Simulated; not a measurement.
**SiBiS2: what a guessed cell relaxes into**

Aim: relax a trial structure of SiBiS2 and see where it ends.

Method: DFT PBE, scalar-relativistic, plane waves, PAW.

### 1 Starting point

The structure is trigonal, space group R-3m (No. 166). The conventional cell has a = 3.951 Å, b = 3.951 Å, c = 19.356 Å, α = 90.00°, β = 90.00°, γ = 120.00°. Around Si (site symmetry -3m) lie 6 S at 2.79 Å. Bi (site symmetry -3m) has 6 S at 2.79 Å in its first shell of neighbours. Around S (site symmetry 3m) lie 3 Si at 2.79 Å and 3 Bi at 2.79 Å.

As a file:

```
Si Bi S
1.0
     1.97549    1.14055    6.45203
    -1.97549    1.14055    6.45203
     0.00000   -2.28110    6.45203
Si Bi S
1 1 2
Direct
  0.50000 0.50000 0.50000
  0.00000 0.00000 0.00000
  0.24998 0.24998 0.24998
  0.75002 0.75002 0.75002
```

The cell is invented: species swapped into a database cell of AgSbTe2 (R-3m, No. 166), with Si on the Ag sites, Bi on the Sb sites and S on the Te sites. Lengths come from tabulated atomic sizes and are only a guess.

### 2 The guess as it stands, on a coarse mesh

input.yaml reads:

```yaml
crystal:
  lattice:
    - [1.97548962, 1.14054946, 6.45202645]
    - [-1.97548962, 1.14054946, 6.45202645]
    - [0.0, -2.28109892, 6.45202645]
  atoms:
    - { symbol: Si, position: [0.5, 0.5, 0.5] }
    - { symbol: Bi, position: [0.0, 0.0, 0.0] }
    - { symbol: S, position: [0.24998, 0.24998, 0.24998] }
    - { symbol: S, position: [0.75002, 0.75002, 0.75002] }
basis:
  ecutwfc: 420
kpoints:
  mp_grid: { grid: [6, 6, 6] }
hamiltonian:
  xc: pbe
scf:
  occupations: { method: gaussian, width: 0.1 }
  lower_state_search: "off"
output:
  forces: true
  stress: true
  eigenvalues: true
```

On the command line:

```
> dft run input.yaml --threads 1 --pin off --max-ram 2560MiB --backend cpu --events-out ev --progress --plain --runs-dir out
```

Log, cut to the lines that bear on the results:

```text
Warning: RAYON_NUM_THREADS=1 ignored (pool sized by the plan → 1); use --threads N
[...]
Pseudopotentials: kind: paw
Pseudopotential: Si, paw, valence charge 4, recommended cutoff 420 eV (normal), Si.paw
Pseudopotential: Bi, paw, valence charge 15, recommended cutoff 420 eV (normal), Bi.paw
Pseudopotential: S, paw, valence charge 6, recommended cutoff 420 eV (normal), S.paw
Functional definition: PBE
[...]
Crystal: 4 atoms, lattice volume = 87.224 Å³
Basis set: ecut = 420 eV, 1731 PW (Γ), FFT grids on a1−a3, a2−a3, a3, exchange–correlation on 54×54×96 points (8 copies of the dense FFT grid, shifted against one another)
Bands: 20, of which v1, the nominal top of the filled ones, is band 16 counted from 1 (15 counted from 0)
[...]
Entropy (-TS):   -0.014908 eV (-3.727 meV/atom)
Fermi energy:    9.745367 eV
[...]
--- Forces (eV/Å), atoms counted from 1 ---
  atom   1  Si    -0.00000000    -0.00000000    -0.00000000
  atom   2  Bi     0.00000000     0.00000000     0.00000000
  atom   3  S      0.00000000     0.00000000    -1.31312273
  atom   4  S     -0.00000000    -0.00000000     1.31312273
[...]
--- Stress (GPa, compression-positive) ---
        3.445352       0.000000       0.000000
        0.000000       3.445352       0.000000
        0.000000       0.000000       4.955121
  P = ⅓ Tr σ = 3.9486 GPa (39.486 kbar)
--- Band table (eV; the first three rows and the last of 32) ---
  k-point 0: bands = ["-14.2882", "-14.2882", "-14.2813", "-14.2593", "-14.2593", "-6.3013", "-4.3525", "-1.2969", "3.2751", "6.0642", "6.0642", "6.1124", "6.3860", "6.3860", "8.5813", "8.8488", "9.5526", "9.5526", "12.9706", "13.0015"]
[...]
```

It took 3.2 s on 1 thread of Intel Xeon at 2.70GHz, shared host; peak memory 0.39 GiB.

Read-out: pressure 3.9 GPa, largest force 1.31 eV/Å, gap on this mesh none (metal). A guess like this is first relaxed loosely on the coarse mesh.

### 3 A loose first relaxation

input.yaml: that of step 2 with these lines changed.

```diff
@@ -23 +23,6 @@
   eigenvalues: true
+relax:
+  adjacent_minimum: "off"
+  f_tol: 0.04
+  max_steps: 70
+  cell: { stress_tol: 0.4 }
```

On the command line:

```
> dft run input.yaml --threads 1 --pin off --max-ram 2560MiB --backend cpu --events-out ev --progress --plain --runs-dir out
```

Log:

```text
Warning: RAYON_NUM_THREADS=1 ignored (pool sized by the plan → 1); use --threads N
basis.fft_grid_basis auto: the FFT boxes are laid along the combinations [[1, 0, -1], [0, 1, -1], [0, 0, 1]] of the cell's own vectors, 3.951, 3.951 and 6.843 Å long. The dense box has 27×27×48 points. Along the cell's own vectors, as sized, it would have 48×48×48, 3.16 times as many. Of the 12 symmetry operations that the crystal satisfies within crystal.symmetry.tolerance (time reversal apart; of a slab, those that keep its plane) the dense box along the cell's own vectors carries 12, and the one as laid loses 8 of those. basis.fft_grid_basis: typed keeps the cell's own vectors: state it where this run's energies or levels are differenced outside the engine with another run's, or held beside a run that keeps those vectors.
Engine: dft, x86_64-unknown-linux-gnu
[... 5 set-up lines as earlier in the session ...]
  parameter kappa = 0.804
  parameter beta = 0.06672455060314922
  exchange = pbe_x(kappa = kappa, mu = beta*pi^2/3)
  correlation = pbe_c(beta = beta)
Crystal: 4 atoms, lattice volume = 87.224 Å³
Basis set: ecut = 420 eV, 1731 PW (Γ), FFT grids on a1−a3, a2−a3, a3, exchange–correlation on 54×54×96 points (8 copies of the dense FFT grid, shifted against one another)
Bands: 20, of which v1, the nominal top of the filled ones, is band 16 counted from 1 (15 counted from 0)
Symmetry: 12 space group operations
Space group: R-3m (ITA 166), of the structure as read, at distance tolerance 4.4e-5 Å
k-points: 32 of 216
Non-local potential: Si, projectors of the file, l = 0: 2, l = 1: 2, l = 2: 2
Non-local potential: Bi, projectors of the file, l = 0: 2, l = 1: 2, l = 2: 2, l = 3: 2
Non-local potential: S, projectors of the file, l = 0: 2, l = 1: 2, l = 2: 2
PAW form: soft (Blöchl's): semilocal exchange-correlation on the pseudo side does not see the compensation charge
PAW one-centre angular grid: Si, 110 points (default); XC on 64 Gauss nodes
PAW one-centre angular grid: Bi, 590 points (default); XC on 64 Gauss nodes
PAW one-centre angular grid: S, 110 points (default); XC on 64 Gauss nodes
Initial density: superposition of atomic densities (neutral atoms: chi_scale 0, normalization atom), corrected by the library's trained network
Initial wavefunctions: pseudopotential atomic-orbital guess
Functional: x = pbe(κ = 0.804, μ = 0.2195149727645171), c = pbe(β = 0.06672455060314922)
SCF iter   1: F=—  HF=-14835.851810 eV  |F-HF|=—  |Δ(HF+E_count)|=         —  Δρ=1.31e-3  dr2=2.91e-3  ethr=1.77e-3  ⟨swp⟩=6.3  Hψ=3274  notcnv=0
preconditioner: auto → Kerker (q_TF=auto, 2.296 Å⁻¹)  [metal: Δε(μ)=0.036 eV  Ē_g=8.731 eV  σ=0.100 eV  W_gap=0.20  n_scr=22 (ndim 8)  ℏωp=18.2 eV  f_vac=0.000  D(μ)=2.99/eV (n_scr^D=28)]
SCF iter   2: F=—  HF=-14835.849826 eV  |F-HF|=—  |Δ(HF+E_count)|=   1.98e-3  Δρ=8.19e-4  dr2=1.32e-3  ethr=9.37e-6  ⟨swp⟩=2.1  Hψ=1215  notcnv=0
SCF iter   3: F=—  HF=-14835.849863 eV  |F-HF|=—  |Δ(HF+E_count)|=   3.66e-5  Δρ=3.35e-4  dr2=9.17e-5  ethr=4.27e-6  ⟨swp⟩=3.0  Hψ=1189  notcnv=0
SCF iter   4: F=—  HF=-14835.849900 eV  |F-HF|=—  |Δ(HF+E_count)|=   3.68e-5  Δρ=1.54e-4  dr2=2.21e-5  ethr=2.96e-7  ⟨swp⟩=2.0  Hψ=897  notcnv=0
SCF iter   5: F=—  HF=-14835.849898 eV  |F-HF|=—  |Δ(HF+E_count)|=   1.87e-6  Δρ=5.26e-5  dr2=2.15e-6  ethr=7.14e-8  ⟨swp⟩=2.0  Hψ=1135  notcnv=0
SCF iter   6: F=—  HF=-14835.849898 eV  |F-HF|=—  |Δ(HF+E_count)|=   3.27e-7  Δρ=1.68e-5  dr2=2.76e-7  ethr=6.94e-9  ⟨swp⟩=2.1  Hψ=1123  notcnv=0
SCF iter   7: F=-14835.849898 eV  HF=-14835.849898 eV  |F-HF|=9.43e-9  |Δ(HF+E_count)|=   3.42e-8  Δρ=3.93e-6  dr2=1.98e-8  ethr=3.23e-10  ⟨swp⟩=6.3  Hψ=2790  notcnv=0
SCF 1 converged in 7 iterations: F = -14835.849898 eV  dr2 = 1.98e-8
relax step   1: F+E_penalty+E_count = -14835.84989752 eV  Δ(F+E_penalty+E_count) = +0.000e0 eV  max|allowed force component| = 1.313e0 eV/Å  Δτ_max = 0.0000 Å  P = +3.949 GPa  Ω = 87.224 Å³  (7 SCF iters, dr2 threshold 1.00e-7 eV, accepted)
Crystal: 4 atoms, lattice volume = 91.649 Å³
Basis set: ecut = 420 eV, 1787 PW (Γ), FFT grids on a1−a3, a2−a3, a3, exchange–correlation on 54×54×96 points (8 copies of the dense FFT grid, shifted against one another)
Initial density: handed on by an earlier stage of this run
Initial wavefunctions: those handed on with the density
iter 1 solved again at ethr=5.24e-5 eV; its pass at ethr=3.10e-3 eV (dr2=1.63e-2 eV) is discarded
SCF iter   1: F=—  HF=-14836.172626 eV  |F-HF|=—  |Δ(HF+E_count)|=         —  Δρ=4.58e-3  dr2=1.70e-2  ethr=5.24e-5  ⟨swp⟩=2.1  Hψ=4216  notcnv=0
preconditioner: auto → Kerker (q_TF=auto, 2.277 Å⁻¹)  [metal: Δε(μ)=0.086 eV  Ē_g=8.413 eV  σ=0.100 eV  W_gap=0.43  n_scr=22 (ndim 8)  ℏωp=17.8 eV  f_vac=0.000  D(μ)=1.93/eV (n_scr^D=16)]
SCF iter   2: F=—  HF=-14836.173434 eV  |F-HF|=—  |Δ(HF+E_count)|=   8.08e-4  Δρ=2.75e-3  dr2=6.26e-3  ethr=5.24e-5  ⟨swp⟩=1.0  Hψ=640  notcnv=0
SCF iter   3: F=—  HF=-14836.175058 eV  |F-HF|=—  |Δ(HF+E_count)|=   1.62e-3  Δρ=4.57e-4  dr2=2.50e-4  ethr=2.02e-5  ⟨swp⟩=2.3  Hψ=869  notcnv=0
SCF iter   4: F=—  HF=-14836.175159 eV  |F-HF|=—  |Δ(HF+E_count)|=   1.01e-4  Δρ=1.18e-4  dr2=2.06e-5  ethr=8.06e-7  ⟨swp⟩=2.0  Hψ=874  notcnv=0
SCF iter   5: F=—  HF=-14836.175173 eV  |F-HF|=—  |Δ(HF+E_count)|=   1.42e-5  Δρ=4.14e-5  dr2=3.30e-6  ethr=6.64e-8  ⟨swp⟩=2.1  Hψ=905  notcnv=0
SCF iter   6: F=-14836.175174 eV  HF=-14836.175174 eV  |F-HF|=9.88e-9  |Δ(HF+E_count)|=   1.42e-6  Δρ=8.27e-6  dr2=1.07e-7  ethr=1.29e-9  ⟨swp⟩=4.4  Hψ=3146  notcnv=0
SCF 2 converged in 6 iterations: F = -14836.175174 eV  dr2 = 1.07e-7
relax step   2: F+E_penalty+E_count = -14836.17517429 eV  Δ(F+E_penalty+E_count) = -3.253e-1 eV  max|allowed force component| = 2.815e-1 eV/Å  Δτ_max = 0.1950 Å  P = -2.445 GPa  Ω = 91.649 Å³  energy of the carried Pulay correction = -5.947e-4 eV  (6 SCF iters, dr2 threshold 4.00e-7 eV, accepted)
Crystal: 4 atoms, lattice volume = 84.312 Å³
Basis set: ecut = 420 eV, 1661 PW (Γ), FFT grids on a1−a3, a2−a3, a3, exchange–correlation on 54×54×96 points (8 copies of the dense FFT grid, shifted against one another)
iter 1 solved again at ethr=3.68e-4 eV; its pass at ethr=3.10e-3 eV (dr2=1.14e-1 eV) is discarded
SCF iter   1: F=—  HF=-14836.423663 eV  |F-HF|=—  |Δ(HF+E_count)|=         —  Δρ=7.98e-3  dr2=1.16e-1  ethr=3.68e-4  ⟨swp⟩=1.0  Hψ=4467  notcnv=0
preconditioner: auto → Kerker (q_TF=auto, 2.309 Å⁻¹)  [metal: Δε(μ)=0.019 eV  Ē_g=8.825 eV  σ=0.100 eV  W_gap=0.11  n_scr=22 (ndim 8)  ℏωp=18.5 eV  f_vac=0.000  D(μ)=2.24/eV (n_scr^D=16)]
SCF iter   2: F=—  HF=-14836.413809 eV  |F-HF|=—  |Δ(HF+E_count)|=   9.85e-3  Δρ=4.73e-3  dr2=4.11e-2  ethr=3.68e-4  ⟨swp⟩=1.0  Hψ=640  notcnv=0
SCF iter   3: F=—  HF=-14836.408834 eV  |F-HF|=—  |Δ(HF+E_count)|=   4.97e-3  Δρ=8.00e-4  dr2=1.31e-3  ethr=1.33e-4  ⟨swp⟩=1.5  Hψ=740  notcnv=0
SCF iter   4: F=—  HF=-14836.408810 eV  |F-HF|=—  |Δ(HF+E_count)|=   2.38e-5  Δρ=3.15e-4  dr2=1.40e-4  ethr=4.22e-6  ⟨swp⟩=2.6  Hψ=978  notcnv=0
SCF iter   5: F=—  HF=-14836.408863 eV  |F-HF|=—  |Δ(HF+E_count)|=   5.28e-5  Δρ=8.66e-5  dr2=9.11e-6  ethr=4.52e-7  ⟨swp⟩=2.1  Hψ=889  notcnv=0
SCF iter   6: F=—  HF=-14836.408866 eV  |F-HF|=—  |Δ(HF+E_count)|=   2.81e-6  Δρ=1.77e-5  dr2=4.44e-7  ethr=2.94e-8  ⟨swp⟩=2.0  Hψ=889  notcnv=0
SCF iter   7: F=-14836.408866 eV  HF=-14836.408866 eV  |F-HF|=5.63e-9  |Δ(HF+E_count)|=   1.36e-7  Δρ=5.42e-6  dr2=3.69e-8  ethr=1.29e-9  ⟨swp⟩=5.6  Hψ=2876  notcnv=0
SCF 3 converged in 7 iterations: F = -14836.408866 eV  dr2 = 3.69e-8
relax step   3: F+E_penalty+E_count = -14836.40886614 eV  Δ(F+E_penalty+E_count) = -2.337e-1 eV  max|allowed force component| = 1.731e-1 eV/Å  Δτ_max = 0.1811 Å  P = +0.188 GPa  Ω = 84.312 Å³  energy of the carried Pulay correction = +4.081e-4 eV  (7 SCF iters, dr2 threshold 4.00e-7 eV, accepted)
[... from here on, the SCF cycles and remarks between the steps are left out ...]
relax step   4: F+E_penalty+E_count = -14836.69554561 eV  Δ(F+E_penalty+E_count) = -2.867e-1 eV  max|allowed force component| = 2.512e-1 eV/Å  Δτ_max = 0.0610 Å  P = +0.928 GPa  Ω = 81.174 Å³  energy of the carried Pulay correction = +8.638e-4 eV  (6 SCF iters, dr2 threshold 4.00e-7 eV, accepted)
relax step   5: F+E_penalty+E_count = -14836.98977498 eV  Δ(F+E_penalty+E_count) = -2.942e-1 eV  max|allowed force component| = 1.564e-1 eV/Å  Δτ_max = 0.0423 Å  P = +2.309 GPa  Ω = 78.446 Å³  energy of the carried Pulay correction = +1.274e-3 eV  (6 SCF iters, dr2 threshold 4.00e-7 eV, accepted)
relax step   6: F+E_penalty+E_count = -14837.17893596 eV  Δ(F+E_penalty+E_count) = -1.892e-1 eV  max|allowed force component| = 1.336e-1 eV/Å  Δτ_max = 0.0030 Å  P = +1.822 GPa  Ω = 78.324 Å³  energy of the carried Pulay correction = +1.293e-3 eV  (5 SCF iters, dr2 threshold 4.00e-7 eV, accepted)
relax step   7: F+E_penalty+E_count = -14837.15249545 eV  Δ(F+E_penalty+E_count) = +2.644e-2 eV  max|allowed force component| = 7.753e-1 eV/Å  Δτ_max = 0.0926 Å  P = +5.600 GPa  Ω = 77.357 Å³  energy of the carried Pulay correction = +1.441e-3 eV  (6 SCF iters, dr2 threshold 4.00e-7 eV, rejected (line search))
relax step   8: F+E_penalty+E_count = -14837.22444970 eV  Δ(F+E_penalty+E_count) = -4.551e-2 eV  max|allowed force component| = 1.751e-1 eV/Å  Δτ_max = 0.0112 Å  P = +0.551 GPa  Ω = 79.507 Å³  energy of the carried Pulay correction = +1.113e-3 eV  (8 SCF iters, accepted)
relax step   9: F+E_penalty+E_count = -14837.24672607 eV  Δ(F+E_penalty+E_count) = -2.228e-2 eV  max|allowed force component| = 6.699e-3 eV/Å  Δτ_max = 0.0298 Å  P = +0.202 GPa  Ω = 80.445 Å³  energy of the carried Pulay correction = +9.721e-4 eV  (5 SCF iters, dr2 threshold 4.00e-7 eV, accepted)
relax step  10: F+E_penalty+E_count = -14837.24777073 eV  Δ(F+E_penalty+E_count) = -1.045e-3 eV  max|allowed force component| = 2.912e-2 eV/Å  Δτ_max = 0.0041 Å  P = -0.048 GPa  Ω = 80.805 Å³  energy of the carried Pulay correction = +9.185e-4 eV  (3 SCF iters, dr2 threshold 4.00e-7 eV, accepted)
relax step  11: F+E_penalty+E_count = -14837.27651346 eV  Δ(F+E_penalty+E_count) = -2.874e-2 eV  max|allowed force component| = 3.436e-2 eV/Å  Δτ_max = 0.0000 Å  P = +0.455 GPa  Ω = 80.805 Å³  stress off target by 1.47e0 GPa  SCF on the basis re-selected at this cell (its energy is not comparable with the rows above)  (6 SCF iters)
relax step  12: F+E_penalty+E_count = -14837.27758574 eV  Δ(F+E_penalty+E_count) = -1.072e-3 eV  max|allowed force component| = 1.662e-1 eV/Å  Δτ_max = 0.0558 Å  P = -0.447 GPa  Ω = 83.762 Å³  energy of the carried Pulay correction = -3.979e-4 eV  (7 SCF iters, dr2 threshold 4.00e-7 eV, accepted)
relax step  13: F+E_penalty+E_count = -14837.28736395 eV  Δ(F+E_penalty+E_count) = -9.778e-3 eV  max|allowed force component| = 5.025e-2 eV/Å  Δτ_max = 0.0369 Å  P = +0.128 GPa  Ω = 81.843 Å³  energy of the carried Pulay correction = -1.439e-4 eV  (5 SCF iters, dr2 threshold 4.00e-7 eV, accepted)
relax step  14: F+E_penalty+E_count = -14837.28777987 eV  Δ(F+E_penalty+E_count) = -4.159e-4 eV  max|allowed force component| = 8.589e-3 eV/Å  Δτ_max = 0.0083 Å  P = -0.040 GPa  Ω = 82.276 Å³  energy of the carried Pulay correction = -2.014e-4 eV  (5 SCF iters, dr2 threshold 1.58e-7 eV, accepted)
iter 1 solved again at ethr=8.33e-7 eV; its pass at ethr=3.10e-3 eV (dr2=2.58e-4 eV) is discarded
SCF iter   1: F=—  HF=-14837.287842 eV  |F-HF|=—  |Δ(HF+E_count)|=         —  Δρ=1.14e-4  dr2=3.07e-7  ethr=8.33e-7  ⟨swp⟩=2.8  Hψ=4834  notcnv=0
eigensolver tolerance schedule: the retry pair's looser diagonalisation over-reported the residual by 839.64 of it (diagonalisation noise at 0.29 of the residual, at the tolerance the schedule requests for it); recorded, not acted on — ethr = c·dr2/N_el stays at c = 1.0e-1
preconditioner: auto → Kerker (q_TF=auto, 2.319 Å⁻¹)  [metal: Δε(μ)=0.031 eV  Ē_g=9.407 eV  σ=0.100 eV  W_gap=0.17  n_scr=18 (ndim 8)  ℏωp=18.8 eV  f_vac=0.000  D(μ)=1.18/eV (n_scr^D=4)]
SCF iter   2: F=—  HF=-14837.287972 eV  |F-HF|=—  |Δ(HF+E_count)|=   1.30e-4  Δρ=5.78e-5  dr2=8.03e-8  ethr=9.91e-10  ⟨swp⟩=3.1  Hψ=1273  notcnv=0
SCF iter   3: F=—  HF=-14837.287995 eV  |F-HF|=—  |Δ(HF+E_count)|=   2.28e-5  Δρ=4.49e-6  dr2=4.63e-9  ethr=2.59e-10  ⟨swp⟩=2.1  Hψ=908  notcnv=0
SCF iter   4: F=-14837.287995 eV  HF=-14837.287995 eV  |F-HF|=6.26e-10  |Δ(HF+E_count)|=   1.08e-7  Δρ=9.24e-7  dr2=1.12e-9  ethr=8.26e-12  ⟨swp⟩=6.5  Hψ=2965  notcnv=0
SCF 15 converged in 4 iterations: F = -14837.287995 eV  dr2 = 1.12e-9
relax step  15: F+E_penalty+E_count = -14837.28799519 eV  Δ(F+E_penalty+E_count) = -2.153e-4 eV  max|allowed force component| = 8.562e-3 eV/Å  Δτ_max = 0.0000 Å  P = -0.039 GPa  Ω = 82.276 Å³  stress off target by 7.66e-2 GPa  SCF on the basis re-selected at this cell (its energy is not comparable with the rows above)  (4 SCF iters)
basis re-selected at this cell: Δ(F+E_penalty+E_count) = -2.153e-4 eV, ΔP = +0.001 GPa vs the last step (what re-selecting the basis moved, of the pressure what is left beyond the Pulay correction that the steps carried, after the strain that the cell walked since its last selection, with what the two solves' SCF thresholds leave and, on support functions, any second-order correction that the steps lacked; it is no measure of the basis error at this ecutwfc). This SCF's stress stands 7.66e-2 GPa from its target on what of the cell is left free (relax.cell.stress_tol is 4.00e-1 GPa) and its largest allowed force component is 8.56e-3 eV/Å (relax.f_tol is 4.00e-2 eV/Å): within both
SCF converged after 4 iterations
Free energy (F): -14837.287995 eV
Harris-Foulkes:  -14837.287995 eV  (|F-HF|=6.26e-10)
Internal energy: -14837.282083 eV  (E = F + TS)
E sigma→0 (E₀):  -14837.285039 eV
Entropy (-TS):   -0.005912 eV (-1.478 meV/atom)
Fermi energy:    9.868683 eV
--- Per-component energies (eV) ---
  E_band       = -67.129203
  E_kinetic    = 557.649368
  E_local      = -1799.175354  (includes V_loc(G=0)·N_el)
  E_nonlocal   = 641.661797
  E_hartree    = 598.967414
  E_xc         = -401.806557
  E_vxc        = -367.451787  (∫ρ·V_xc dr)
  E_paw        = -12375.645399  (= ΣΔE_a)
  E_vpaw       = -297.747690  (= ΣTr[D̂ρ^β])
  E_aug_tail   = -0.000425  (compensation charges beyond the density's cutoff)
  E_ewald      = -2058.932928
  E_smearing   = -0.005912  (= −TS)
  E_closure    = -0.000000  (closes the sum)
  Σ components = -14837.287995   (vs F -14837.287995, Δ=0.00e0)
--- Forces (eV/Å), atoms counted from 1 ---
  atom   1  Si     0.00000000     0.00000000    -0.00000000
  atom   2  Bi    -0.00000000     0.00000000    -0.00000000
  atom   3  S      0.00000000     0.00000000     0.00856196
  atom   4  S     -0.00000000    -0.00000000    -0.00856196
  max |Σ_I F_I| component: 2.89e-18 eV/Å
--- Stress (GPa, compression-positive) ---
       -0.020421      -0.000000      -0.000000
       -0.000000      -0.020421      -0.000000
       -0.000000      -0.000000      -0.076606
  P = ⅓ Tr σ = -0.0391 GPa (-0.391 kbar)
--- Band table (eV; the first three rows and the last of 32) ---
  k-point 0: bands = ["-13.3765", "-13.2789", "-13.2789", "-13.2333", "-13.2333", "-6.4952", "-4.3019", "-2.8465", "3.1025", "5.2681", "7.5877", "7.5877", "7.6181", "7.6181", "10.8377", "11.3613", "12.3134", "12.9238", "12.9238", "15.2177"]
  k-point 1: bands = ["-13.3550", "-13.2792", "-13.2551", "-13.2386", "-13.2339", "-6.1265", "-4.0671", "-2.3930", "3.0460", "4.9807", "5.9694", "6.5591", "6.6191", "7.9220", "10.5384", "11.1034", "12.0324", "13.3358", "13.4867", "14.2449"]
  k-point 2: bands = ["-13.3548", "-13.2982", "-13.2488", "-13.2385", "-13.1428", "-5.1109", "-3.5823", "-1.1813", "1.7453", "3.3806", "5.4553", "5.6624", "6.2546", "7.5819", "8.0181", "9.2294", "11.0050", "12.6958", "13.3099", "14.4145"]
  k-point 31: bands = ["-13.3764", "-13.2789", "-13.2789", "-13.2334", "-13.2334", "-6.4602", "-4.5461", "-2.4410", "2.1440", "7.3136", "7.5811", "7.5811", "7.6224", "7.6224", "8.6197", "12.0949", "12.2231", "13.0343", "13.0343", "14.9023"]
--- Relaxed structure (13 steps of the walk, 12 accepted, 2 SCFs on fresh bases) ---
  F+E_penalty+E_count = -14837.28799519 eV   max|allowed force component| = 8.562e-3 eV/Å   (the final SCF, on the basis selected at the relaxed cell)
  cell:  # Å, volume = 82.2765 Å³
    - [1.7021328422569884, 0.9827268546735743, 8.197817941253136]
    - [-1.7021328422569884, 0.9827268546735743, 8.197817941253136]
    - [-2.99116985340498e-33, -1.9654537093471505, 8.197817941253136]
  atoms:
    - { symbol: Si, position: [0.5000000000000002, 0.5000000000000002, 0.5000000000000001] }
    - { symbol: Bi, position: [3.304797785748068e-19, 3.3047977857481604e-19, 3.3047977857481065e-19] }
    - { symbol: S, position: [0.22132427838074145, 0.22132427838074145, 0.22132427838074145] }
    - { symbol: S, position: [0.778675721619259, 0.778675721619259, 0.778675721619259] }
```

It took 47 s on 1 thread of Intel Xeon at 2.70GHz, shared host; peak memory 0.42 GiB.

Step by step:

| step | energy from step 1 (eV/cell) | largest force component (eV/Å) | pressure (GPa) | volume (Å³) |
| --- | --- | --- | --- | --- |
| 1 | 0.0000 | 1.3131 | 3.95 | 87.22 |
| 2 | -0.3253 | 0.2815 | -2.44 | 91.65 |
| 3 | -0.5590 | 0.1731 | 0.19 | 84.31 |
| 4 | -0.8456 | 0.2512 | 0.93 | 81.17 |
| 5 | -1.1399 | 0.1564 | 2.31 | 78.45 |
| 6 | -1.3290 | 0.1336 | 1.82 | 78.32 |
| 7 | -1.3026 | 0.7753 | 5.60 | 77.36 |
| 8 | -1.3746 | 0.1751 | 0.55 | 79.51 |
| 9 | -1.3968 | 0.0067 | 0.20 | 80.44 |
| 10 | -1.3979 | 0.0291 | -0.05 | 80.80 |
| 11 | -1.4266 | 0.0344 | 0.45 | 80.80 |
| 12 | -1.4277 | 0.1662 | -0.45 | 83.76 |
| 13 | -1.4375 | 0.0503 | 0.13 | 81.84 |
| 14 | -1.4379 | 0.0086 | -0.04 | 82.28 |
| 15 | -1.4381 | 0.0086 | -0.04 | 82.28 |

Step 1 is the start. Steps 11, 15 each repeat the geometry before them on a plane-wave basis chosen anew, so the energy can jump there without any move. Step 7 was tried and not accepted.

Lengths and angles in the start's conventional setting:

|  | before | after | change |
| --- | --- | --- | --- |
| a (Å) | 3.951 | 3.404 | -13.8 % |
| b (Å) | 3.951 | 3.404 | -13.8 % |
| c (Å) | 19.356 | 24.593 | +27.1 % |
| volume (Å³/atom) | 21.81 | 20.57 | -5.7 % |
| shortest distance (Å) | 2.794 | 2.381 | -14.8 % |
| space group (0.01 Å) | R-3m | R-3m | same |

The run keeps the 12 symmetry operations of the start, so it could not have lowered the symmetry.

[end of part 1 of 3]
